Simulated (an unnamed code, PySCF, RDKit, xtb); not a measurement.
# C3H6F2O3S: ranking a sample of isomers, part 3 of 3

Which of a sample of isomers of C3H6F2O3S is the most stable in the gas at 298.15 K, and what are its properties? The sample is small against all isomers, and the most stable one of this formula need not be in it.

xtb, the unnamed code and PySCF; isolated molecules.

### 14 Electronic excitations (TD-PBE0/def2-SVPD)

An in-house driver calls PySCF's response routines at TD-PBE0/def2-SVPD; it has no typed input.

Output:

```text
coarse grid: 14032 points
cycle   1  E = -939.8051769860  dE =  1.929e+00  |g| = 1.263e+00  |ddm| = 5.179e+00
cycle   2  E = -939.1468104268  dE =  6.584e-01  |g| = 2.279e+00  |ddm| = 3.607e+00
cycle   3  E = -940.0906179829  dE = -9.438e-01  |g| = 2.335e-01  |ddm| = 2.478e+00
cycle   4  E = -940.0996039750  dE = -8.986e-03  |g| = 1.079e-01  |ddm| = 3.448e-01
cycle   5  E = -940.1016281527  dE = -2.024e-03  |g| = 2.624e-02  |ddm| = 1.100e-01
cycle   6  E = -940.1017789604  dE = -1.508e-04  |g| = 5.264e-03  |ddm| = 3.880e-02
cycle   7  E = -940.1017846578  dE = -5.697e-06  |g| = 1.314e-03  |ddm| = 7.947e-03
final grid: 134440 points
cycle   8  E = -940.2272744741  dE = -4.949e-05  |g| = 1.141e-02  |ddm| = 9.928e-02
cycle   9  E = -940.2272455482  dE =  2.893e-05  |g| = 1.671e-02  |ddm| = 3.055e-02
cycle  10  E = -940.2273013235  dE = -5.578e-05  |g| = 1.992e-03  |ddm| = 1.792e-02
cycle  11  E = -940.2273020899  dE = -7.664e-07  |g| = 4.700e-04  |ddm| = 2.797e-03
cycle  12  E = -940.2273021231  dE = -3.321e-08  |g| = 2.205e-04  |ddm| = 6.595e-04
cycle  13  E = -940.2273021323  dE = -9.169e-09  |g| = 4.638e-05  |ddm| = 2.484e-04
cycle  14  E = -940.2273021326  dE = -3.345e-10  |g| = 2.363e-05  |ddm| = 7.453e-05
converged SCF energy = -940.2273021326

Static polarisability (au): isotropic 68.055, principal 64.109 64.901 75.155

Singlet excitations
state   eV       nm        f      main configurations
  1   8.0911    153.2   0.00694   H->L 0.93
  2   8.2724    149.9   0.03263   H-1->L 0.95
  3   8.5023    145.8   0.01145   H-2->L 0.79
  4   8.6963    142.6   0.00933   H->L+2 0.48, H->L+3 0.15, H-2->L 0.09
  5   8.7696    141.4   0.00177   H-1->L+2 0.42, H-3->L 0.19, H-1->L+3 0.12
  6   8.8657    139.8   0.02102   H-3->L 0.50, H-1->L+2 0.26
  7   9.0097    137.6   0.00198   H->L+1 0.68
  8   9.0222    137.4   0.02877   H-5->L 0.42, H-4->L 0.18, H-3->L 0.10

Triplet excitations (Tamm-Dancoff, eV): 7.8188 7.9981 8.0331
```

The roots found:

```csv
excited state,energy (eV),strength
1,8.091,0.0069
2,8.272,0.0326
3,8.502,0.0115
4,8.696,0.0093
5,8.770,0.0018
6,8.866,0.0210
7,9.010,0.0020
8,9.022,0.0288
```

### 15 NMR shieldings (GIAO PBE0/pcSseg-1)

An in-house driver calls PySCF's response routines at GIAO PBE0/pcSseg-1; it has no typed input.

Output:

```text
coarse grid: 14032 points
cycle   1  E = -940.2289687779  dE =  2.009e+00  |g| = 1.349e+00  |ddm| = 3.648e+00
cycle   2  E = -939.5616360322  dE =  6.673e-01  |g| = 2.377e+00  |ddm| = 2.721e+00
cycle   3  E = -940.5330207805  dE = -9.714e-01  |g| = 2.467e-01  |ddm| = 1.938e+00
cycle   4  E = -940.5427891134  dE = -9.768e-03  |g| = 1.115e-01  |ddm| = 2.458e-01
cycle   5  E = -940.5447824198  dE = -1.993e-03  |g| = 2.734e-02  |ddm| = 7.912e-02
cycle   6  E = -940.5449373853  dE = -1.550e-04  |g| = 5.941e-03  |ddm| = 2.486e-02
cycle   7  E = -940.5449443296  dE = -6.944e-06  |g| = 1.534e-03  |ddm| = 5.121e-03
final grid: 134440 points
cycle   8  E = -940.6440163072  dE = -4.684e-05  |g| = 1.233e-02  |ddm| = 2.906e-02
cycle   9  E = -940.6439842743  dE =  3.203e-05  |g| = 1.797e-02  |ddm| = 2.263e-02
cycle  10  E = -940.6440451699  dE = -6.090e-05  |g| = 2.177e-03  |ddm| = 1.383e-02
cycle  11  E = -940.6440460070  dE = -8.371e-07  |g| = 4.713e-04  |ddm| = 1.977e-03
cycle  12  E = -940.6440460388  dE = -3.186e-08  |g| = 2.173e-04  |ddm| = 4.421e-04
cycle  13  E = -940.6440460470  dE = -8.152e-09  |g| = 4.074e-05  |ddm| = 1.700e-04
cycle  14  E = -940.6440460473  dE = -2.701e-10  |g| = 1.706e-05  |ddm| = 4.062e-05
converged SCF energy = -940.6440460473

GIAO shielding tensors (ppm)
atom      isotropic    diamagn.    paramagn.     s11        s22        s33       span
  0 C      129.011     257.667    -128.656     96.392    115.172    175.468     79.077
  1 C       96.637     247.136    -150.499     69.263     79.014    141.634     72.371
  2 C      101.554     244.927    -143.373     75.434     82.895    146.333     70.899
  3 F      385.616     472.346     -86.730    319.817    403.044    433.987    114.170
  4 F      439.343     473.148     -33.805    409.125    442.268    466.636     57.511
  5 O       95.396     401.406    -306.010     57.384     93.782    135.021     77.637
  6 O       77.921     397.615    -319.694     35.039     85.957    112.769     77.730
  7 O      120.270     395.056    -274.786     38.115     52.204    270.490    232.376
  8 S      179.473    1050.696    -871.223     22.495    150.034    365.889    343.394
  9 H       26.780      30.175      -3.395     21.716     22.792     35.833     14.117
 10 H       27.679      31.338      -3.659     25.230     28.028     29.780      4.550
 11 H       27.972      31.150      -3.178     24.190     28.254     31.474      7.284
 12 H       26.685      31.432      -4.747     22.882     27.642     29.532      6.650
 13 H       26.372      29.529      -3.157     24.416     25.687     29.012      4.596
 14 H       26.398      27.408      -1.010     22.452     25.685     31.057      8.606
```

Isotropic shieldings, averaged over atoms that the bond graph makes equivalent (absolute, not shifts):

```csv
atoms,shielding (ppm)
C1,129.0
C2,96.6
C3,101.6
F4,385.6
F5,439.3
"O6, O7",86.7
O8,120.3
S9,179.5
H10,26.78
"H11, H12",27.83
H13,26.69
"H14, H15",26.38
```

### 16 The cation at the same geometry (PBE0/def2-SVPD)

Input file input.yaml:

```yaml
basis:
  gaussian: {orbitals: def2-SVPD}
crystal:
  periodic: [false, false, false]
  atoms:
    - {symbol: C, position_ang: [0.705556, 0.448154, -0.656217]}
    - {symbol: C, position_ang: [-0.394926, -0.513342, -1.069827]}
    - {symbol: C, position_ang: [-1.787599, 0.040372, -0.900476]}
    - {symbol: F, position_ang: [-0.173652, -0.809286, -2.396542]}
    - {symbol: F, position_ang: [-1.858573, 1.321030, -1.386673]}
    - {symbol: O, position_ang: [0.581452, -0.497484, 1.786341]}
    - {symbol: O, position_ang: [1.943705, 1.604512, 1.347559]}
    - {symbol: O, position_ang: [-0.536613, 1.636277, 1.380522]}
    - {symbol: S, position_ang: [0.796371, 0.755267, 1.097890]}
    - {symbol: H, position_ang: [-0.312507, 2.574826, 1.283015]}
    - {symbol: H, position_ang: [0.599054, 1.416796, -1.163828]}
    - {symbol: H, position_ang: [1.687323, 0.020627, -0.907242]}
    - {symbol: H, position_ang: [-0.312312, -1.444968, -0.484809]}
    - {symbol: H, position_ang: [-2.062766, 0.046154, 0.165543]}
    - {symbol: H, position_ang: [-2.491656, -0.596183, -1.460207]}
total_charge: 1
magnetization: {spin_polarized: true, initial_magnetization: 1}
hamiltonian: {xc: pbe0}
```

On the command line:

```console
$ dft run input.yaml --threads 4 --pin off --max-ram 7830MiB --events-out events.jsonl --progress --plain --runs-dir runs
```

Output, shortened:

```text
Warning: RAYON_NUM_THREADS=4 ignored (pool sized by the plan → 4); use --threads N
[... 2 set-up lines as earlier in the session ...]
[...]
2091 factors; their error is unknown
[...]
mean field -25573.26970517 eV, -939.8003274801 hartree, gradient 7.0e-6 eV, S^2 0.760205; 6 other end points of the search recorded, 0 dependent functions left out
reference -25573.26975580 eV, -939.8003293407 hartree; 41, 40 occupied and 209, 210 virtual orbitals, 2091 factors
Total energy: -25573.26975580 eV, -939.8003293407 hartree
```

Wall time 75 s (4 threads of Arm Neoverse V1, shared host); peak memory 1.9 GiB.

Difference from the parent: 11.62 eV.

### 17 The anion at the same geometry (PBE0/def2-SVPD)

Input file input.yaml:

```yaml
crystal:
  periodic: [false, false, false]
  atoms:
    - symbol: C
      position_ang: [0.705556, 0.448154, -0.656217]
    - symbol: C
      position_ang: [-0.394926, -0.513342, -1.069827]
    - symbol: C
      position_ang: [-1.787599, 0.040372, -0.900476]
    - symbol: F
      position_ang: [-0.173652, -0.809286, -2.396542]
    - symbol: F
      position_ang: [-1.858573, 1.321030, -1.386673]
    - symbol: O
      position_ang: [0.581452, -0.497484, 1.786341]
    - symbol: O
      position_ang: [1.943705, 1.604512, 1.347559]
    - symbol: O
      position_ang: [-0.536613, 1.636277, 1.380522]
    - symbol: S
      position_ang: [0.796371, 0.755267, 1.097890]
    - symbol: H
      position_ang: [-0.312507, 2.574826, 1.283015]
    - symbol: H
      position_ang: [0.599054, 1.416796, -1.163828]
    - symbol: H
      position_ang: [1.687323, 0.020627, -0.907242]
    - symbol: H
      position_ang: [-0.312312, -1.444968, -0.484809]
    - symbol: H
      position_ang: [-2.062766, 0.046154, 0.165543]
    - symbol: H
      position_ang: [-2.491656, -0.596183, -1.460207]
basis:
  gaussian: {orbitals: def2-SVPD}
total_charge: -1
magnetization: {spin_polarized: true, initial_magnetization: 1}
hamiltonian: {xc: {name: PBE0}}
scf: {lower_state_search: off}
```

On the command line:

```console
$ dft run input.yaml --threads 4 --pin off --max-ram 7830MiB --events-out events.jsonl --progress --plain --runs-dir runs
```

Output, shortened:

```text
Warning: RAYON_NUM_THREADS=4 ignored (pool sized by the plan → 4); use --threads N
[... 2 set-up lines as earlier in the session ...]
[...]
2091 factors; their error is unknown
[...]
mean field -25584.02339218 eV, -940.1955181885 hartree, gradient 3.2e-6 eV, S^2 0.750303; 0 other end points of the search recorded, 0 dependent functions left out
reference -25584.02343630 eV, -940.1955198102 hartree; 42, 41 occupied and 208, 209 virtual orbitals, 2091 factors
Total energy: -25584.02343630 eV, -940.1955198102 hartree
Checks for a lower state left out: stability, starts, cluster_reference, orbital_swaps, neighbouring_geometries, increment
```

Run time: 14 s. Hardware: 4 threads of Arm Neoverse V1, shared host; peak memory 1.2 GiB.

Parent less the species with the added electron: -0.86 eV. The extra electron isn't bound at this geometry, so the number measures the basis, not the molecule.

### 18 The triplet at the same geometry (PBE0/def2-SVPD)

Input file input.yaml:

```yaml
crystal:
  periodic: [false, false, false]
  atoms:
    - {symbol: C, position_ang: [0.705556, 0.448154, -0.656217]}
    - {symbol: C, position_ang: [-0.394926, -0.513342, -1.069827]}
    - {symbol: C, position_ang: [-1.787599, 0.040372, -0.900476]}
    - {symbol: F, position_ang: [-0.173652, -0.809286, -2.396542]}
    - {symbol: F, position_ang: [-1.858573, 1.321030, -1.386673]}
    - {symbol: O, position_ang: [0.581452, -0.497484, 1.786341]}
    - {symbol: O, position_ang: [1.943705, 1.604512, 1.347559]}
    - {symbol: O, position_ang: [-0.536613, 1.636277, 1.380522]}
    - {symbol: S, position_ang: [0.796371, 0.755267, 1.097890]}
    - {symbol: H, position_ang: [-0.312507, 2.574826, 1.283015]}
    - {symbol: H, position_ang: [0.599054, 1.416796, -1.163828]}
    - {symbol: H, position_ang: [1.687323, 0.020627, -0.907242]}
    - {symbol: H, position_ang: [-0.312312, -1.444968, -0.484809]}
    - {symbol: H, position_ang: [-2.062766, 0.046154, 0.165543]}
    - {symbol: H, position_ang: [-2.491656, -0.596183, -1.460207]}
basis:
  gaussian:
    orbitals: def2-SVPD
magnetization:
  spin_polarized: true
  initial_magnetization: 2
hamiltonian:
  xc: {name: PBE0}
```

On the command line:

```console
$ dft run input.yaml --threads 4 --pin off --max-ram 7830MiB --events-out events.jsonl --progress --plain --runs-dir runs
```

Output, shortened:

```text
Warning: RAYON_NUM_THREADS=4 ignored (pool sized by the plan → 4); use --threads N
[... 2 set-up lines as earlier in the session ...]
[...]
2091 factors; their error is unknown
[...]
mean field -25576.97312802 eV, -939.9364257596 hartree, gradient 1.2e-5 eV, S^2 2.010397; 7 other end points of the search recorded, 0 dependent functions left out
reference -25576.97317427 eV, -939.9364274592 hartree; 42, 40 occupied and 208, 210 virtual orbitals, 2091 factors
Total energy: -25576.97317427 eV, -939.9364274592 hartree
```

It took 86 s on 4 threads of Arm Neoverse V1, shared host; peak memory 2 GiB.

It lies 7.91 eV above the singlet.

### 19 Outcome

The summary covers parts 1 to 3.

| quantity | value |
| --- | --- |
| lowest structure found | O=S(=O)(O)C[C@H](F)CF, singlet |
| next finalist | CS(=O)(=O)OCC(F)F, singlet, 0.5 kcal/mol higher in G |
| share at equilibrium, among the finalists | 70.0 % |
| funnel | 24 starts, 22 minima at GFN2-xTB, 14 screening runs, 6 relaxed, 5 ranked |
| dipole moment (PBE0/def2-SVPD) | 2.05 D |
| HOMO energy (PBE0/def2-SVPD) | -9.61 eV |
| LUMO energy (PBE0/def2-SVPD) | -0.27 eV |
| HOMO–LUMO gap (PBE0/def2-SVPD) | 9.34 eV |
| lowest excitation (TD-PBE0/def2-SVPD) | 8.09 eV (f = 0.007) |
| strongest of the states computed, same level | 8.27 eV (f = 0.033) |
| lowest triplet excitation, same level, Tamm-Dancoff | 7.82 eV |
| vertical ionisation energy | 11.62 eV |
| vertical electron affinity | -0.86 eV (unbound: the value depends on the basis) |
| vertical triplet less singlet | +7.91 eV |

What this shows: The search ends on `O=S(=O)(O)C[C@H](F)CF`. Its margin of 0.5 kcal/mol is inside the likely error of CCSD(T)/def2-SVP + MP2/def2-TZVPP - MP2/def2-SVP with harmonic terms (about 1.5 kcal/mol), so the order of the first two is not settled. GFN2-xTB favours the singlet C[C@H](F)S(=O)(=O)OCF; HF/STO-3G, r2SCAN-D4/def2-SVP, PBE0-D3(BJ)/def2-SVP and HF/def2-SVP favour the singlet CS(=O)(=O)COC(F)F; MP2/def2-SVP favours the singlet CS(=O)(=O)OCC(F)F. 10 minima inside the window were never screened. The search is not exhaustive (a finite list of starts, one conformer a finalist), so a lower isomer can't be ruled out. Only 6 drawn patterns were tried, so whole families of isomers are missing, and the result ranks this sample alone. The lowest isomer need not be the one that is made and kept in a bottle, which depends on barriers.
